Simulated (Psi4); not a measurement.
**CH5FOSn (SMILES FC[O][SnH3]): B3LYP/def2-TZVPP (density fitting, core potential, sweep point 4)**

What is the energy change on altering one bond length of CH5FOSn at B3LYP/def2-TZVPP (density fitting, core potential, sweep point 4)? 

The results are computed with Psi4 1.11.

### Step 1. Starting point

The species is CH5FOSn (9 atoms), meant as a singlet with charge 0. As SMILES, `FC[O][SnH3]`. The shape is that of a PBE0-D4/def2-TZVP optimisation. This is one conformer, not always the lowest.

Bond lengths: F1–C2 1.398 Å, C2–O3 1.354 Å, O3–Sn4 1.991 Å, C2–H5 1.100 Å, C2–H6 1.095 Å, Sn4–H7 1.705 Å, Sn4–H8 1.700 Å, Sn4–H9 1.699 Å. Some angles: F1–C2–O3 110.7°, C2–O3–Sn4 118.4°, F1–C2–H5 105.2°, F1–C2–H6 106.7°, O3–C2–H5 113.4°, O3–C2–H6 109.7°, O3–Sn4–H7 106.3°, O3–Sn4–H8 101.6°, O3–Sn4–H9 108.3°, H5–C2–H6 110.9°.

### Step 2. A single-point energy at B3LYP/def2-TZVPP (density fitting, core potential, sweep point 4)

The input, calc.dat:

```
memory 1.6 GB

molecule molecule1 {
  0 1
  F     -0.596800     1.754200     0.031500
  C     -1.291500     0.566100     0.277800
  O     -0.736000    -0.463400    -0.405000
  Sn     1.239300    -0.701500    -0.319700
  H     -1.258800     0.434000     1.369300
  H     -2.319100     0.724600    -0.066100
  H      1.690100    -0.390300     1.294800
  H      1.407800    -2.333100    -0.765300
  H      1.953500     0.363100    -1.434400
  units angstrom
  symmetry c1
}

set {
  basis def2-TZVPP
  reference rks
  puream true
  scf_type df
  dft_radial_points 99
  dft_spherical_points 590
}

e_tot = energy("b3lyp")
```

Run with:

```
$ psi4 -i calc.dat -o calc.out -n 1
```

calc.out:

```text
[...]
    !!!  WARNING: ECP capability is in beta. Please check occupations closely.  !!!
[...]
  Running in c1 symmetry.
[...]
  Nuclear repulsion =  215.208411609404635
[...]
  Multiplicity = 1
[...]
  Nalpha       = 25
  Nbeta        = 25
[...]
    Number of basis functions: 213
[...]
 WARNING: Atomic UHF is not converging! Try casting from a smaller basis or call Rob at CCMST.
   -------------------------
[...]
   @DF-RKS iter   1:  -430.30631753877174   -1.11822e+00   4.22324e-03 DIIS/ADIIS
[...]
   @DF-RKS iter   9:  -430.63680346777750   -8.10609e-08   5.02095e-07 DIIS
[...]
    Orbital Energies [Eh]
    ---------------------
    Doubly Occupied:
       1A    -24.665784     2A    -19.126346     3A    -10.290597
       4A     -5.116928     5A     -3.459344     6A     -3.456624
       7A     -3.456102     8A     -1.199274     9A     -1.063511
      10A     -1.042323    11A     -1.041522    12A     -1.038047
      13A     -1.037749    14A     -0.991580    15A     -0.669118
      16A     -0.550092    17A     -0.510271    18A     -0.505259
      19A     -0.471588    20A     -0.384888    21A     -0.383072
      22A     -0.351910    23A     -0.345119    24A     -0.319621
      25A     -0.286513
[...]
  @DF-RKS Final Energy:  -430.63680346777750
   => Energetics <=
    Nuclear Repulsion Energy =            215.2084116094046351
    One-Electron Energy =               -1102.4898513256498518
    Two-Electron Energy =                 492.6971968449469159
    DFT Exchange-Correlation Energy =     -36.0525605964791822
    Empirical Dispersion Energy =           0.0000000000000000
    VV10 Nonlocal Energy =                  0.0000000000000000
    Total Energy =                       -430.6368034677774972
[...]
 Multipole Moments:
 ------------------------------------------------------------------------------------
     Multipole            Electronic (a.u.)      Nuclear  (a.u.)        Total (a.u.)
 ------------------------------------------------------------------------------------
 L = 1.  Multiply by 2.5417464519 to convert [e a0] to [Debye]
 Dipole X            :         43.2686722          -42.8719753            0.3966969
 Dipole Y            :        -27.1494208           26.7267383           -0.4226825
 Dipole Z            :         -7.0050958            7.2684591            0.2633633
 Magnitude           :                                                    0.6367018
[...]
```

It took 36 s on 1 thread of AMD EPYC 7B13 (Zen 3), shared host; peak memory 1.1 GiB.

### Step 3. The distorted shape at the same level

The input, ch5fosn.dat:

```
memory 1600 mb

molecule {
  F      0.225310     1.627395     0.306630
  C     -0.469390     0.439295     0.552930
  O      0.086110    -0.590205    -0.129870
  Sn     2.061410    -0.828305    -0.044570
  H     -0.436690     0.307195     1.644430
  H     -2.319100     0.724600    -0.066100
  H      2.512210    -0.517105     1.569930
  H      2.229910    -2.459905    -0.490170
  H      2.775610     0.236295    -1.159270
  units angstrom
  symmetry c1
}

set {
  puream true
  scf_type df
  dft_radial_points 99
  dft_spherical_points 590
}

e = energy("b3lyp/def2-TZVPP")
```

Run with:

```
$ psi4 -n 1 ch5fosn.dat ch5fosn.out
```

ch5fosn.out:

```text
[...]
    !!!  WARNING: ECP capability is in beta. Please check occupations closely.  !!!
[...]
  Running in c1 symmetry.
[...]
  Nuclear repulsion =  212.069582970438404
[...]
  Multiplicity = 1
[...]
  Nalpha       = 25
  Nbeta        = 25
[...]
    Number of basis functions: 213
[...]
 WARNING: Atomic UHF is not converging! Try casting from a smaller basis or call Rob at CCMST.
   -------------------------
[...]
   @DF-RKS iter   1:  -430.09742357498294   -1.11204e+00   4.43681e-03 DIIS/ADIIS
[...]
   @DF-RKS iter  10:  -430.52033306761973   -1.47719e-07   3.39110e-07 DIIS
[...]
    Orbital Energies [Eh]
    ---------------------
    Doubly Occupied:
       1A    -24.691702     2A    -19.152941     3A    -10.344594
       4A     -5.130691     5A     -3.473694     6A     -3.470068
       7A     -3.469565     8A     -1.219391     9A     -1.079962
      10A     -1.055927    11A     -1.055236    12A     -1.051497
      13A     -1.051335    14A     -1.009662    15A     -0.661520
      16A     -0.564902    17A     -0.528918    18A     -0.490736
      19A     -0.469739    20A     -0.402682    21A     -0.380929
      22A     -0.365621    23A     -0.350061    24A     -0.324852
      25A     -0.258214
[...]
  @DF-RKS Final Energy:  -430.52033306761973
   => Energetics <=
    Nuclear Repulsion Energy =            212.0695829704384039
    One-Electron Energy =               -1095.5035759045049417
    Two-Electron Energy =                 488.8104284669490767
    DFT Exchange-Correlation Energy =     -35.8967686005022983
    Empirical Dispersion Energy =           0.0000000000000000
    VV10 Nonlocal Energy =                  0.0000000000000000
    Total Energy =                       -430.5203330676197311
[...]
 Multipole Moments:
 ------------------------------------------------------------------------------------
     Multipole            Electronic (a.u.)      Nuclear  (a.u.)        Total (a.u.)
 ------------------------------------------------------------------------------------
 L = 1.  Multiply by 2.5417464519 to convert [e a0] to [Debye]
 Dipole X            :         45.1132739          -43.9702140            1.1430598
 Dipole Y            :        -27.4849435           26.8961343           -0.5888092
 Dipole Z            :         -6.5459499            6.9009189            0.3549691
 Magnitude           :                                                    1.3338984
[...]
```

It took 37 s on 1 thread of AMD EPYC 7B13 (Zen 3), shared host; peak memory 1.1 GiB.

### Step 4. Summary of results

Level: B3LYP/def2-TZVPP (density fitting, core potential, sweep point 4).

| quantity | value |
| --- | --- |
| first shape: total energy | -430.63680 Eh |
| first shape: dipole moment | 1.62 D |
| first shape: HOMO energy | -7.80 eV |
| first shape: LUMO energy | -0.76 eV |
| first shape: HOMO–LUMO gap | 7.04 eV |
| distorted shape: total energy | -430.52033 Eh |
| distorted shape: dipole moment | 3.39 D |
| distorted shape: HOMO energy | -7.03 eV |
| distorted shape: LUMO energy | -1.98 eV |
| distorted shape: HOMO–LUMO gap | 5.05 eV |
| energy change with the C2–H6 bond stretched from 1.095 to 1.971 Å | 3.169 eV |

What this shows: With the C2–H6 bond stretched from 1.095 to 1.971 Å the energy rises by 3.17 eV (73 kcal/mol). The first shape isn't relaxed at this level, so the change isn't measured from a minimum. A restricted reference can't describe the breaking bond well at this length.
